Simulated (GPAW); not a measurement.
Crystal: Zr3MoC.

```
CELL_PARAMETERS angstrom
4.94251 0.00000 0.00000
0.00000 4.94251 0.00000
0.00000 0.00000 4.94251
ATOMIC_POSITIONS crystal
Zr 0.50000 0.00000 0.00000
Zr 0.00000 0.50000 0.00000
Zr 0.00000 0.00000 0.50000
Mo 0.00000 0.00000 0.00000
C 0.50000 0.50000 0.50000
```

The cell was built by a generator and needn't be a form met in nature.

```yaml
Program: GPAW 26.7.0
Task: relaxation of cell and atoms
Functional: PBEsol
Potentials_or_basis: PAW data sets generated in the run's folder for this functional
Cutoff: 800 eV
Basis: pw
k_mesh: 5 × 5 × 5
Occupations: fermi-dirac, width 0.05 eV
Spin: no spin polarisation
```

At the start: pressure -2.9 GPa; volume 24.15 Å³/atom.

Where does the relaxation end?

Over 3 steps the energy falls by 8.6 meV/atom and the volume is 23.21 Å³/atom (-3.9 %); space group Pm-3m (No. 221, to 0.05 Å).

Step by step:
| step | energy change (eV) | largest force (eV/Å) | pressure (GPa) | volume (Å³) |
| --- | --- | --- | --- | --- |
| 1 | 0.0000 | 0.0000 | -2.93 | 120.74 |
| 2 | -0.0080 | 0.0000 | -2.66 | 120.28 |
| 3 | -0.0428 | 0.0000 | 0.08 | 116.04 |

Final structure:
```cif
data_structure
_symmetry_space_group_name_H-M 'P 1'
_symmetry_Int_Tables_number 1
_cell_length_a 4.8775
_cell_length_b 4.8775
_cell_length_c 4.8775
_cell_angle_alpha 90.000
_cell_angle_beta 90.000
_cell_angle_gamma 90.000
_cell_volume 116.04
loop_
_atom_site_label
_atom_site_type_symbol
_atom_site_fract_x
_atom_site_fract_y
_atom_site_fract_z
_atom_site_occupancy
Zr1 Zr 0.50000 0.00000 0.00000 1
Zr2 Zr 0.00000 0.50000 0.00000 1
Zr3 Zr 0.00000 0.00000 0.50000 1
Mo1 Mo 0.00000 0.00000 0.00000 1
C1 C 0.50000 0.50000 0.50000 1
```

Caveat: the real-space grid changes only in steps as the cell moves.

Run time: the PBEsol cell relaxation behind this (5 atoms in its input) took 4 min (wall time) on one thread of Arm Neoverse V1. The host was shared with other jobs, which can slow a run.
